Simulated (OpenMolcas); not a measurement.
# Cl: a chain of runs

Aim: a series of 9 runs (UHF/cc-pVDZ, CASSCF(7,4)/cc-pVDZ, CASPT2(7,4)/cc-pVDZ, CASPT2[IPEA 0](7,4)/cc-pVDZ, SC-NEVPT2(7,4)/cc-pVDZ, PC-NEVPT2(7,4)/cc-pVDZ, MC-PDFT[tPBE](7,4)/cc-pVDZ, MC-PDFT[ftPBE](7,4)/cc-pVDZ, and more) of Cl. 

Program for the calculation: OpenMolcas 26.06.

70 further runs of the same task are left out: 70 set aside as unsound or not needed.

**1. A single-point energy at UHF/cc-pVDZ (run 1)**

File mol.xyz:

```xyz
1

Cl     0.000000     0.000000     0.000000
```

File step1.input:

```
&GATEWAY
  BasLib=$CurrDir
  Coord=mol.xyz
  Basis=cc-pVDZ
  Group=NoSym

&SEWARD

&SCF
  UHF
  Spin=2
  PrOrbitals=1 2
```

The basis set cc-pVDZ is read from a file made from the Basis Set Exchange's data (not shown).

The run is started by

```sh
export MOLCAS_MEM=1860
pymolcas step1.input > step1.log
```

Log:

```text
--- Start Module: gateway ---

                                              &GATEWAY

                       available to each process: 1.9 GB of memory, 1 thread

 Basis Set     1 Label: CL.CC-PVDZ
 Basis set is read from library:.
 basistype.tbl is not found

++    Symmetry information:
      ---------------------

                    Character Table for C1

                             E
                    a        1  x, y, xy, Rz, z, xz, Ry, yz, Rx, I
--

++    Basis set information:
      ----------------------

      Basis set label: CL.CC-PVDZ.........

      Electronic valence basis set:
      ------------------
      Associated Effective Charge  17.000000 au
      Associated Actual Charge     17.000000 au
      Nuclear Model: Point charge

      Shell  nPrim  nBasis  Cartesian Spherical Contaminant
         s      12       4        X
         p       8       3        X
         d       1       1                 X
--

++    Molecular structure info:
      -------------------------

                    ************************************************
                    **** Cartesian Coordinates / bohr, angstrom ****
                    ************************************************

     Center  Label                x              y              z                     x              y              z
        1      CL1              0.000000       0.000000       0.000000              0.000000       0.000000       0.000000
--

            Nuclear Potential Energy              0.00000000 au

--- Stop Module: gateway /rc=_RC_ALL_IS_WELL_ ---

--- Start Module: seward ---

                                              &SEWARD

                       available to each process: 1.9 GB of memory, 1 thread

               SEWARD will generate:
                  Multipole Moment integrals up to order  2
                  Kinetic Energy integrals
                  Nuclear Attraction integrals (point charge)
                  One-Electron Hamiltonian integrals
                  Velocity integrals
                  Orbital angular momentum around (  0.0000   0.0000   0.0000 )
                  Velocity quadrupole around (  0.0000   0.0000   0.0000 )
                  Two-Electron Repulsion integrals

                   Integrals are discarded if absolute value <: 1.00E-14
                   Integral cutoff threshold is set to       <: 1.00E-16

            Nuclear Potential Energy              0.00000000 au

      Basis set specifications :
      Symmetry species         a
      Basis functions           18

--- Stop Module: seward /rc=_RC_ALL_IS_WELL_ ---
--- Module seward spent 1 second ---

--- Start Module: scf ---

                                                &SCF

                       available to each process: 1.9 GB of memory, 1 thread

++    Input section:
      --------------

      Header of the integral files:

      Cartesian coordinates in angstrom:
      -----------------------------------------------------
      No.  Label        X            Y            Z
      -----------------------------------------------------
       1   CL1        0.00000000   0.00000000   0.00000000
      -----------------------------------------------------
      Nuclear repulsion energy =    0.00000000
--

++    Orbital specifications:
      -----------------------

      Symmetry species               1
                                     a
      Frozen orbitals                0
      Occupied orbitals alpha        9
      Occupied orbitals beta         8
      Secondary orbitals alpha       9
      Secondary orbitals beta       10
      Deleted orbitals               0
      Total number of orbitals      18
      Number of basis functions     18
--

      Molecular charge                           0.000

++    Optimization specifications:
      ----------------------------

      SCF Algorithm: Conventional USCF
      D(i)-D(i-1) density differences are used
      Number of density matrices in core                 5
      Maximum number of NDDO SCF iterations            400
      Maximum number of HF SCF iterations              400
      Threshold for SCF energy change             1.00E-09
      Threshold for density matrix                1.00E-04
      Threshold for Fock matrix                   1.50E-04
      Threshold for linear dependence             1.00E-09
      Threshold at which DIIS is turned on        1.50E-01
      Maximum depth in the DIIS procedure                5
      Maximum depth in the BFGS Hessian update          30
      Threshold at which QNR/C2DIIS is turned on  7.50E-02
      Threshold for Norm(delta) (QNR/C2DIIS)      1.00E-03
      All orbitals punched on: UHFORB
--

      Input vectors read from INPORB
      Orbital file label: *Guess orbitals

++ Convergence information
                               UHF SCF        iterations: Energy and convergence statistics

Iter     Tot. SCF        One-elec.       Two-elec.     Energy      Max Dij or  Max Fij      DNorm      TNorm      AccCon     Time
         Energy          Energy          Energy        Change      Delta Norm                                                in Sec.
   1  -459.465860154  -634.676037023   175.210176869   0.00E+00    5.42E-02*   6.59E-02*    5.83E+00   7.42E+01   None         0.
   2  -459.470645369  -634.936766931   175.466121562  -4.79E-03*   1.66E-02*   1.67E-02*    2.34E-01   7.43E+01   EDIIS        0.
   3  -459.471084062  -634.903821450   175.432737388  -4.39E-04*   3.34E-03*   7.49E-03*    7.71E-02   7.43E+01   c2DIIS       0.
   4  -459.471142751  -634.918076254   175.446933503  -5.87E-05*   1.19E-03*   4.12E-04*    1.93E-02   7.43E+01   QNRc2DIIS    0.
   5  -459.471143366  -634.913380428   175.442237062  -6.15E-07*   7.48E-04    2.37E-04*    5.62E-03   7.43E+01   QNRc2DIIS    0.
   6  -459.471143483  -634.914169200   175.443025717  -1.17E-07*   8.22E-05    2.13E-05     3.56E-03   7.43E+01   QNRc2DIIS    0.
   7  -459.471143486  -634.914295008   175.443151523  -2.39E-09*   4.93E-05    7.64E-06     3.44E-04   7.43E+01   QNRc2DIIS    0.
   8  -459.471143486  -634.914309238   175.443165752  -4.34E-10    2.44E-06    1.17E-06     2.06E-04   7.43E+01   QNRc2DIIS    0.

       Convergence after   8 Iterations
--

 *****************************************************************************************************************************
 *                                             SCF/KS-DFT Program, Final results                                             *
 *                                                       Final Results                                                       *
 *****************************************************************************************************************************

::    Total SCF energy                               -459.4711434860
      One-electron energy                            -634.9143092378
      Two-electron energy                             175.4431657517
      Nuclear repulsion energy                          0.0000000000
      Kinetic energy (interpolated)                   459.4777813626
      Virial theorem                                    0.9999855534
      Total spin, S(S+1)                                0.7556667204
      Total spin, S                                     0.5028293575
      Max non-diagonal density matrix element           0.0000015788
      Max non-diagonal Fock matrix element              0.0000004271

      All orbitals with orbital energies smaller than  E(LUMO)+0.5 are printed

++    Molecular orbitals:
      -------------------

      Title: UHF orbitals (alpha)

      Molecular orbitals for symmetry species 1: a

      Basis set list:
        1 CL1    1s                 10 CL1    2py
        2 CL1    1s                 11 CL1    2pz
        3 CL1    1s                 12 CL1    2pz
        4 CL1    1s                 13 CL1    2pz
        5 CL1    2px                14 CL1    3d2-
        6 CL1    2px                15 CL1    3d1-
        7 CL1    2px                16 CL1    3d0
        8 CL1    2py                17 CL1    3d1+
        9 CL1    2py                18 CL1    3d2+

  Index Energy  Occupation Coefficients ...

    1 -104.8848    1.0000          1 CL1    1s     ( 1.000),

    2  -10.6078    1.0000          2 CL1    1s     ( 1.000),

    3   -8.0936    1.0000         11 CL1    2pz    ( 0.907),

    4   -8.0679    1.0000          5 CL1    2px    ( 0.813),     8 CL1    2py    ( 0.409),    11 CL1    2pz    (-0.414),

    5   -8.0679    1.0000          8 CL1    2py    ( 0.907),

    6   -1.1320    1.0000          3 CL1    1s     ( 1.011),

    7   -0.5741    1.0000         12 CL1    2pz    ( 0.941),

    8   -0.4995    1.0000          9 CL1    2py    ( 0.991),

    9   -0.4995    1.0000          6 CL1    2px    (-0.911),

   10    0.6879    0.0000         12 CL1    2pz    (-1.611),    13 CL1    2pz    ( 1.873),

   11    0.7330    0.0000          6 CL1    2px    (-1.605),     7 CL1    2px    ( 1.844),

   12    0.7330    0.0000          9 CL1    2py    ( 1.765),    10 CL1    2py    (-2.028),

   13    0.7823    0.0000          3 CL1    1s     (-3.467),     4 CL1    1s     ( 3.825),

   14    0.8891    0.0000         16 CL1    3d0    ( 0.730),    17 CL1    3d1+   ( 0.641),

   15    0.9044    0.0000         15 CL1    3d1-   ( 0.877),

   16    0.9044    0.0000         16 CL1    3d0    (-0.663),    17 CL1    3d1+   ( 0.622),    18 CL1    3d2+   ( 0.335),

   17    0.9575    0.0000         14 CL1    3d2-   ( 0.907),

   18    0.9575    0.0000         18 CL1    3d2+   ( 0.910),

--

      All orbitals with orbital energies smaller than  E(LUMO)+0.5 are printed

++    Molecular orbitals:
      -------------------

      Title: UHF orbitals (beta)

      Molecular orbitals for symmetry species 1: a

      Basis set list:
        1 CL1    1s                 10 CL1    2py
        2 CL1    1s                 11 CL1    2pz
        3 CL1    1s                 12 CL1    2pz
        4 CL1    1s                 13 CL1    2pz
        5 CL1    2px                14 CL1    3d2-
        6 CL1    2px                15 CL1    3d1-
        7 CL1    2px                16 CL1    3d0
        8 CL1    2py                17 CL1    3d1+
        9 CL1    2py                18 CL1    3d2+

  Index Energy  Occupation Coefficients ...

    1 -104.8737    1.0000          1 CL1    1s     ( 1.000),

    2  -10.5965    1.0000          2 CL1    1s     ( 1.000),

    3   -8.0620    1.0000          5 CL1    2px    (-0.856),

    4   -8.0620    1.0000          8 CL1    2py    ( 0.916),

    5   -8.0453    1.0000         11 CL1    2pz    ( 0.907),

    6   -1.0110    1.0000          3 CL1    1s     ( 0.987),

    7   -0.4752    1.0000          6 CL1    2px    (-0.615),     9 CL1    2py    ( 0.744),

    8   -0.4752    1.0000          6 CL1    2px    ( 0.654),     9 CL1    2py    ( 0.637),    12 CL1    2pz    (-0.368),

    9   -0.0331    0.0000         12 CL1    2pz    ( 0.688),

--

++    Molecular charges:
      ------------------

      Mulliken charges per centre and basis function type
      ---------------------------------------------------

                            CL1
                     alpha        beta
      1s           2.9988      2.9985
      2px          2.0000      1.8324
      2pz          2.0000      1.1783
      2py          2.0000      1.9893
      3d2+         0.0000      0.0000
      3d1+         0.0005      0.0006
      3d0          0.0007      0.0008
      3d1-         0.0000      0.0000
      3d2-         0.0000      0.0000
      Total        9.0000      8.0000
      Total             17.0000

      Charge           -0.0000

      Total electronic charge=   17.000000

      Total            charge=   -0.000000
--

++    Molecular orbitals:
      -------------------

      Title: Natural orbitals

      Molecular orbitals for symmetry species 1: a

      Basis set list:
        1 CL1    1s                 10 CL1    2py
        2 CL1    1s                 11 CL1    2pz
        3 CL1    1s                 12 CL1    2pz
        4 CL1    1s                 13 CL1    2pz
        5 CL1    2px                14 CL1    3d2-
        6 CL1    2px                15 CL1    3d1-
        7 CL1    2px                16 CL1    3d0
        8 CL1    2py                17 CL1    3d1+
        9 CL1    2py                18 CL1    3d2+

  Index Energy  Occupation Coefficients ...

    1 -104.8791    2.0000          1 CL1    1s     ( 1.000),

    2  -10.6003    2.0000          2 CL1    1s     ( 1.000),

    3   -8.0644    2.0000          5 CL1    2px    ( 0.813),     8 CL1    2py    ( 0.409),    11 CL1    2pz    (-0.414),

    4   -8.0644    2.0000          8 CL1    2py    ( 0.907),

    5   -8.0694    2.0000         11 CL1    2pz    ( 0.907),

    6   -0.4879    2.0000          9 CL1    2py    ( 0.983),

    7   -0.4879    2.0000          6 CL1    2px    (-0.904),

    8   -1.0706    1.9972          3 CL1    1s     ( 0.999),

    9   -0.2943    1.0000         12 CL1    2pz    ( 0.941),

   10    0.9465    0.0028         16 CL1    3d0    ( 0.730),    17 CL1    3d1+   ( 0.640),

   11    0.7379    0.0000          6 CL1    2px    (-1.609),     7 CL1    2px    ( 1.844),

   12    0.7379    0.0000          9 CL1    2py    (-1.769),    10 CL1    2py    ( 2.028),

   13    0.7284    0.0000         12 CL1    2pz    ( 1.611),    13 CL1    2pz    (-1.873),

   14    0.7989    0.0000          3 CL1    1s     (-3.467),     4 CL1    1s     ( 3.819),

   15    0.9522    0.0000         15 CL1    3d1-   ( 0.877),

   16    0.9522    0.0000         16 CL1    3d0    (-0.663),    17 CL1    3d1+   ( 0.622),    18 CL1    3d2+   ( 0.335),

   17    0.9619    0.0000         14 CL1    3d2-   ( 0.907),

   18    0.9619    0.0000         18 CL1    3d2+   ( 0.910),

--

++    Molecular properties:
      ---------------------

      Charge (e):
                      =   -0.0000
      Dipole Moment (debye):
      Origin of the operator (angstrom)=    0.0000    0.0000    0.0000
                   X=  8.7006E-16               Y=  5.7528E-16               Z=  1.1588E-16           Total=  1.0495E-15
      Quadrupole Moment (debye*angstrom):
      Origin of the operator (angstrom)=    0.0000    0.0000    0.0000
                  XX= -1.2619E+01              XY=  9.6342E-02              XZ=  8.4380E-01              YY= -1.2976E+01
                  YZ=  2.1330E-01              ZZ= -1.1132E+01
      In traceless form (debye*angstrom)
                  XX= -5.6513E-01              XY=  1.4451E-01              XZ=  1.2657E+00              YY= -1.1003E+00
                  YZ=  3.1995E-01              ZZ=  1.6654E+00
--

--- Stop Module: scf /rc=_RC_ALL_IS_WELL_ ---
--- Module scf spent 1 second ---

.##################.
.# Happy landing! #.
.##################.

    Timing: Wall=2.64 User=2.10 System=0.49
```

Wall time 2.9 s (1 thread of Intel Xeon Platinum 8259CL at 2.50GHz (Skylake/Cascade Lake), shared host); peak memory 0.37 GiB.

**2. The Cl atom: a single-point energy at CASSCF(7,4)/cc-pVDZ (run 2)**

mol.xyz is that of step 1.

File step2.inp:

```
* Cl CASSCF

&GATEWAY
 BasLib
 $CurrDir
 Coord
 mol.xyz
 Basis
 cc-pVDZ
 Group
 NoSym

&SEWARD

&RASSCF
 FileOrb
 $CurrDir/step1.UnaOrb
 Spin
 2
 Nactel
 7 0 0
 Inactive
 5
 Ras2
 4
 OrbListing
 Nothing
 OrbAppear
 Compact
```

The basis set cc-pVDZ is read from a file made from the Basis Set Exchange's data (not shown).

Run the same way, it converges to -459.46718 Eh (log not shown).

Runs 3 to 8 aren't shown in full; the table further down has their settings and results.

**3. The Cl atom: a single-point energy at MRCI(7,4)/cc-pVDZ (run 9)**

mol.xyz is that of step 2.

File step9.inp:

```
* Cl MRCI

&GATEWAY
 BasLib = $CurrDir
 Coord = mol.xyz
 Basis = cc-pVDZ
 Group = NoSym

&SEWARD

&RASSCF
 FileOrb = $CurrDir/step2.RasOrb
 Spin = 2
 Nactel = 7 0 0
 Inactive = 5
 Ras2 = 4
 OrbListing = Nothing
 OrbAppear = Compact

&MOTRA
 LumOrb
 Frozen = 5

&GUGA
 Electrons = 7
 Spin = 2
 Inactive = 0
 Active = 4
 CIAll = 1

&MRCI
 SDCI
```

The basis set cc-pVDZ is read from a file made from the Basis Set Exchange's data (not shown).

Run the same way, it converges to -459.59435 Eh (log not shown).

**4. Overview of the runs**

```tsv
run	level	active rule	inactive	energy (Eh)	dipole moment (D) of the reference	wall time
1	UHF/cc-pVDZ	–	–	-459.471143	0.00	2.9 s
2	CASSCF(7,4)/cc-pVDZ	full valence	5	-459.467181	0.00	3.9 s
3	CASPT2(7,4)/cc-pVDZ	full valence	5	-459.582634	0.00	3.3 s
4	CASPT2[IPEA 0](7,4)/cc-pVDZ	full valence	5	-459.586087	0.00	3.6 s
5	SC-NEVPT2(7,4)/cc-pVDZ	full valence	5	-459.568253	0.00	4.2 s
6	PC-NEVPT2(7,4)/cc-pVDZ	full valence	5	-459.568821	0.00	4.2 s
7	MC-PDFT[tPBE](7,4)/cc-pVDZ	full valence	5	-459.941012	0.00	2.8 s
8	MC-PDFT[ftPBE](7,4)/cc-pVDZ	full valence	5	-460.030545	0.00	3.6 s
9	MRCI(7,4)/cc-pVDZ	full valence	5	-459.594348	0.00	3.9 s
```

**5. Results**

| quantity | value |
| --- | --- |
| Cl atom, run 9: total energy | -459.59435 Eh |
| Cl atom, run 9: dipole moment (CASSCF density) | 0.00 D |

What this shows: Active-space methods hold only the correlation inside their space unless a perturbation or CI step follows. All runs together took 32 s, the longest 4.2 s.
